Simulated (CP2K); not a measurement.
**CH2FNOSn (SMILES O=C=[N][SnH2][F]) at GFN2-xTB**

Aim: the energy change on altering one bond length of CH2FNOSn at GFN2-xTB, from 2 runs. 

The results are computed with CP2K 2026.2.

2 further runs of the same task are left out: 2 set aside as unsound or not needed. Runs told in other sessions of the task aren't counted.

## (1) Starting point

CH2FNOSn: 7 atoms, total charge 0, spin state singlet. As SMILES, `O=C=[N][SnH2][F]`. The coordinates come from a PBE0-D4/def2-TZVP relaxation. This is one conformer, not always the lowest.

Bond lengths: O1–C2 1.165 Å, C2–N3 1.203 Å, N3–Sn4 2.002 Å, Sn4–F5 1.915 Å, Sn4–H6 1.690 Å, Sn4–H7 1.694 Å. Angles: O1–C2–N3 176.3°, C2–N3–Sn4 138.7°, N3–Sn4–F5 104.6°, N3–Sn4–H6 107.3°, N3–Sn4–H7 109.3°, F5–Sn4–H6 107.1°, F5–Sn4–H7 106.4°, H6–Sn4–H7 120.9°.

## (2) The energy at GFN2-xTB

Contents of molecule.xyz:

```xyz
7

O     -0.221700    -2.869300    -0.931600
C     -0.121500    -1.906800    -0.283800
N     -0.020900    -0.958200     0.449400
Sn     0.157400     1.031600     0.318500
F     -0.877100     1.510000    -1.220100
H     -0.618600     1.696100     1.665200
H      1.763800     1.428500    -0.043200
```

Contents of qs.inp:

```
&GLOBAL
  PROJECT_NAME qs
  RUN_TYPE ENERGY
  PRINT_LEVEL MEDIUM
&END GLOBAL

&FORCE_EVAL
  METHOD QS
  &DFT
    &QS
      METHOD XTB
      EPS_DEFAULT 1.0E-10
      &XTB
        GFN_TYPE TBLITE
        &TBLITE
          METHOD GFN2
        &END TBLITE
        CHECK_ATOMIC_CHARGES F
      &END XTB
    &END QS
    &POISSON
      PERIODIC NONE
      POISSON_SOLVER ANALYTIC
    &END POISSON
    &SCF
      SCF_GUESS ATOMIC
      EPS_SCF 1.0E-07
      MAX_SCF 150
      ADDED_MOS 2
      &DIAGONALIZATION
        ALGORITHM STANDARD
      &END DIAGONALIZATION
      &MIXING
        METHOD DIRECT_P_MIXING
        ALPHA 0.4
      &END MIXING
      &SMEAR ON
        METHOD FERMI_DIRAC
        ELECTRONIC_TEMPERATURE [K] 300
      &END SMEAR
    &END SCF
    &PRINT
      &MOMENTS
        PERIODIC F
        REFERENCE COM
        MAX_MOMENT 1
      &END MOMENTS
      &MO ON
        ENERGIES T
        OCCUPATION_NUMBERS T
        NDIGITS 6
        &EACH
          QS_SCF 0
        &END EACH
        ADD_LAST NUMERIC
      &END MO
      &HIRSHFELD OFF
      &END HIRSHFELD
    &END PRINT
  &END DFT
  &SUBSYS
    &CELL
      ABC 10.6 12.6 10.9
      PERIODIC NONE
    &END CELL
    &TOPOLOGY
      COORD_FILE_NAME molecule.xyz
      COORD_FILE_FORMAT XYZ
      &CENTER_COORDINATES
      &END CENTER_COORDINATES
    &END TOPOLOGY
  &END SUBSYS
&END FORCE_EVAL
```

Started as:

```console
OMP_NUM_THREADS=1 cp2k.psmp -i qs.inp -o qs.out
```

What it wrote:

```text
CP2K| version string:                                       CP2K version 2026.2
[...]
 GLOBAL| Method name                                                        CP2K
[...]
 GLOBAL| Run type                                                         ENERGY
[...]
                             - Atoms:                                          7
[...]
                             - Spherical basis functions:                     27
[...]
 Number of electrons:                                                         28
[...]
  *** SCF run converged in    37 steps ***
[...]
  Fermi energy:                                                -0.31252863427630
[...]
 TB_DIPOLE| Moment [Debye]          1.91975225       2.58282066       2.92259371
 TB_DIPOLE| Derivative [a.u.]       0.00000000       0.00000000       0.00000000
[...]
 ENERGY| Total FORCE_EVAL ( QS ) energy [hartree]            -17.003930093329274
[...]
```

Wall time 0.82 s (1 thread of AMD EPYC 9R45 (Zen 5), shared host); peak memory 0.19 GiB.

## (3) The distorted shape at the same level

Contents of molecule.xyz:

```xyz
7

O     -0.066518    -2.941063    -0.700799
C      0.033682    -1.978563    -0.052999
N      0.134282    -1.029963     0.680201
Sn     0.312582     0.959837     0.549301
F     -0.877100     1.510000    -1.220100
H     -0.463418     1.624337     1.896001
H      1.918982     1.356737     0.187601
```

Contents of calc.inp:

```
&GLOBAL
  PROJECT calc
  RUN_TYPE ENERGY
  PRINT_LEVEL MEDIUM
&END GLOBAL

&FORCE_EVAL
  METHOD QS
  &DFT
    CHARGE 0
    MULTIPLICITY 1
    &QS
      METHOD XTB
      EPS_DEFAULT 1.0E-10
      &XTB
        GFN_TYPE TBLITE
        &TBLITE
          METHOD GFN2
        &END TBLITE
        CHECK_ATOMIC_CHARGES F
      &END XTB
    &END QS
    &POISSON
      PERIODIC NONE
      POISSON_SOLVER ANALYTIC
    &END POISSON
    &SCF
      SCF_GUESS ATOMIC
      EPS_SCF 1.0E-07
      MAX_SCF 150
      ADDED_MOS 2
      &DIAGONALIZATION
        ALGORITHM STANDARD
      &END DIAGONALIZATION
      &MIXING
        METHOD DIRECT_P_MIXING
        ALPHA 0.4
      &END MIXING
      &SMEAR ON
        METHOD FERMI_DIRAC
        ELECTRONIC_TEMPERATURE [K] 300
      &END SMEAR
    &END SCF
    &PRINT
      &MOMENTS
        PERIODIC F
        REFERENCE COM
        MAX_MOMENT 1
      &END MOMENTS
      &MO ON
        ENERGIES T
        OCCUPATION_NUMBERS T
        NDIGITS 6
        &EACH
          QS_SCF 0
        &END EACH
        ADD_LAST NUMERIC
      &END MO
      &HIRSHFELD OFF
      &END HIRSHFELD
    &END PRINT
  &END DFT
  &SUBSYS
    &CELL
      ABC [angstrom] 10.8 12.6 11.1
      PERIODIC NONE
    &END CELL
    &TOPOLOGY
      COORD_FILE_NAME molecule.xyz
      COORD_FILE_FORMAT XYZ
      &CENTER_COORDINATES
      &END CENTER_COORDINATES
    &END TOPOLOGY
  &END SUBSYS
&END FORCE_EVAL
```

Started as:

```console
OMP_NUM_THREADS=1 cp2k.psmp -i calc.inp > calc.out 2>&1
```

What it wrote:

```text
CP2K| version string:                                       CP2K version 2026.2
[...]
 GLOBAL| Method name                                                        CP2K
[...]
 GLOBAL| Run type                                                         ENERGY
[...]
                             - Atoms:                                          7
[...]
                             - Spherical basis functions:                     27
[...]
 Number of electrons:                                                         28
[...]
  *** SCF run converged in    40 steps ***
[...]
  Fermi energy:                                                -0.34532344169403
[...]
 TB_DIPOLE| Moment [Debye]          2.49254744       2.15708710       3.73272517
 TB_DIPOLE| Derivative [a.u.]       0.00000000       0.00000000       0.00000000
[...]
 ENERGY| Total FORCE_EVAL ( QS ) energy [hartree]            -16.994135917748537
[...]
```

Wall time 0.84 s (1 thread of AMD EPYC 9R45 (Zen 5), shared host); peak memory 0.19 GiB.

## (4) Outcome

At GFN2-xTB:

```
                                                          quantity         value
                                         first shape: total energy  -17.00393 Eh
            first shape: dipole moment (from atomic charges alone)        4.35 D
                                          first shape: HOMO energy     -12.26 eV
                                          first shape: LUMO energy      -7.61 eV
                                        first shape: HOMO–LUMO gap       4.66 eV
                                    first shape: dispersion energy  -9.99 kJ/mol
                                     distorted shape: total energy  -16.99414 Eh
        distorted shape: dipole moment (from atomic charges alone)        4.98 D
                                      distorted shape: HOMO energy     -12.30 eV
                                      distorted shape: LUMO energy      -8.50 eV
                                    distorted shape: HOMO–LUMO gap       3.80 eV
                                distorted shape: dispersion energy  -9.80 kJ/mol
energy change with the Sn4–F5 bond stretched from 1.915 to 2.202 Å      0.267 eV
```

**Reading.** With the Sn4–F5 bond stretched from 1.915 to 2.202 Å the energy rises by 0.27 eV (6.1 kcal/mol). The first shape isn't relaxed at this level, so the change isn't measured from a minimum. The dipole (first shape) comes from point charges on the atoms alone, without atomic dipoles, so it is partial. The dipole (distorted shape) comes from point charges on the atoms alone, without atomic dipoles, so it is partial.
